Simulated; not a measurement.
# CH3BF2S (methylthiodifluoroborane) at BLYP/def2-SVP

Aim: the vertical singlet–triplet gap of CH3BF2S (methylthiodifluoroborane) at BLYP/def2-SVP, from 2 runs. 

The results are computed with an electronic-structure code.

112 further runs of the same task are left out: 112 set aside as unsound or not needed. Runs told in other sessions of the task aren't counted.

### 1 Starting point

CH3BF2S has 8 atoms, charge 0, and is taken as a singlet. As SMILES, `CSB(F)F`. Geometry: relaxed at PBE0-D4/def2-TZVP.

Bond lengths: C1–S2 1.812 Å, S2–B3 1.791 Å, B3–F4 1.320 Å, B3–F5 1.323 Å, C1–H6 1.088 Å, C1–H7 1.089 Å, C1–H8 1.088 Å. Angles: C1–S2–B3 101.2°, S2–B3–F4 119.6°, S2–B3–F5 122.5°, F4–B3–F5 117.9°, S2–C1–H6 110.8°, S2–C1–H7 106.5°, S2–C1–H8 110.8°, H6–C1–H7 109.3°, H6–C1–H8 110.0°, H7–C1–H8 109.3°.

### 2 A single-point energy at BLYP/def2-SVP

The input, input.yaml:

```yaml
crystal:
  periodic: [false, false, false]
  atoms:
    - {symbol: C, position_ang: [-0.803300, 0.136900, 0.921900]}
    - {symbol: S, position_ang: [0.719300, -0.779600, 0.569900]}
    - {symbol: B, position_ang: [1.068100, -0.245300, -1.103500]}
    - {symbol: F, position_ang: [2.133800, -0.711800, -1.727700]}
    - {symbol: F, position_ang: [0.295400, 0.609600, -1.753200]}
    - {symbol: H, position_ang: [-0.637500, 1.209000, 0.840300]}
    - {symbol: H, position_ang: [-1.080700, -0.107300, 1.946100]}
    - {symbol: H, position_ang: [-1.603000, -0.168600, 0.250500]}
basis:
  gaussian:
    orbitals: def2-SVP
accuracy: high
hamiltonian:
  xc: {name: BLYP}
output: {orbitals: {seedname: orbitals}}
```

Started as:

```console
$ dft run input.yaml --threads 1 --pin off --max-ram 2610MiB --events-out events.jsonl --progress --plain --runs-dir runs
```

The log of the run:

```text
Warning: RAYON_NUM_THREADS=1 ignored (pool sized by the plan → 1); use --threads N
Functional definition: BLYP
  name "BLYP"
  parameter beta = 0.0042
  parameter a = 0.04918
  parameter b = 0.132
  parameter c = 0.2533
  parameter d = 0.349
  exchange = b88_x(beta = beta)
  correlation = lyp_c(a = a, b = b, c = c, d = d)
2007 factors; integrals over basis functions are off by at most 7.5e-9 eV
mean field evaluation 1: about -18018.0008 eV, gradient 5.8e1 eV
mean field evaluation 2: about -18006.3048 eV, gradient 9.3e1 eV
mean field evaluation 4: about -18024.8314 eV, gradient 4.5e0 eV
mean field evaluation 8: about -18024.8662 eV, gradient 2.7e-1 eV
mean field evaluation 16: about -18024.8664 eV, gradient 5.3e-5 eV
mean field -18024.86640247 eV, -662.4016225976 hartree, gradient 4.1e-8 eV, S^2 0.000000; 0 other end points of the search recorded, 0 dependent functions left out
reference -18024.86645331 eV, -662.4016244659 hartree; 24, 24 occupied and 65, 65 virtual orbitals, 2007 factors
Total energy: -18024.86645331 eV, -662.4016244659 hartree
```

It took 6.3 s on 1 thread of Arm Neoverse V1, shared host; peak memory 0.22 GiB.

### 3 The triplet

Edit input.yaml of step 2 so:

```diff
@@ -1 +1,4 @@
+basis:
+  gaussian:
+    orbitals: def2-SVP
 crystal:
@@ -11,8 +14,8 @@
     - {symbol: H, position_ang: [-1.603000, -0.168600, 0.250500]}
-basis:
-  gaussian:
-    orbitals: def2-SVP
-accuracy: high
+magnetization:
+  spin_polarized: true
+  initial_magnetization: 2
 hamiltonian:
   xc: {name: BLYP}
+accuracy: high
 output: {orbitals: {seedname: orbitals}}
```

Started as:

```console
$ dft run input.yaml --threads 1 --pin off --max-ram 2610MiB --events-out events.jsonl --progress --plain --runs-dir runs
```

The log of the run:

```text
Warning: RAYON_NUM_THREADS=1 ignored (pool sized by the plan → 1); use --threads N
Functional definition: BLYP
  name "BLYP"
  parameter beta = 0.0042
  parameter a = 0.04918
  parameter b = 0.132
  parameter c = 0.2533
  parameter d = 0.349
  exchange = b88_x(beta = beta)
  correlation = lyp_c(a = a, b = b, c = c, d = d)
2007 factors; integrals over basis functions are off by at most 7.5e-9 eV
mean field evaluation 1: about -18009.1182 eV, gradient 4.6e1 eV
mean field evaluation 2: about -17978.2111 eV, gradient 8.0e1 eV
mean field evaluation 4: about -18017.0921 eV, gradient 1.6e1 eV
mean field evaluation 8: about -18018.3536 eV, gradient 7.7e0 eV
mean field evaluation 16: about -18018.9149 eV, gradient 3.3e-1 eV
mean field evaluation 32: about -18018.7196 eV, gradient 2.8e-1 eV
mean field -18018.92462344 eV, -662.1832662456 hartree, gradient 2.8e-8 eV, S^2 2.002568; 6 other end points of the search recorded, 0 dependent functions left out
reference -18018.92467564 eV, -662.1832681641 hartree; 25, 23 occupied and 64, 66 virtual orbitals, 2007 factors
Total energy: -18018.92467564 eV, -662.1832681641 hartree
```

Wall time 25 s (1 thread of Arm Neoverse V1, shared host); peak memory 0.3 GiB.

### 4 Results

At BLYP/def2-SVP:

```
                                        quantity          value
                           singlet: total energy  -662.40162 Eh
                            singlet: HOMO energy       -6.11 eV
                            singlet: LUMO energy       -0.26 eV
                          singlet: HOMO–LUMO gap        5.86 eV
                           triplet: total energy  -662.18327 Eh
     triplet: HOMO energy (highest over α and β)       -0.73 eV
                                   triplet: ⟨S²⟩          2.003
vertical energy of the triplet above the singlet       5.942 eV
```

In words: At this shape the triplet lies 5.94 eV (573 kJ/mol) above the singlet.
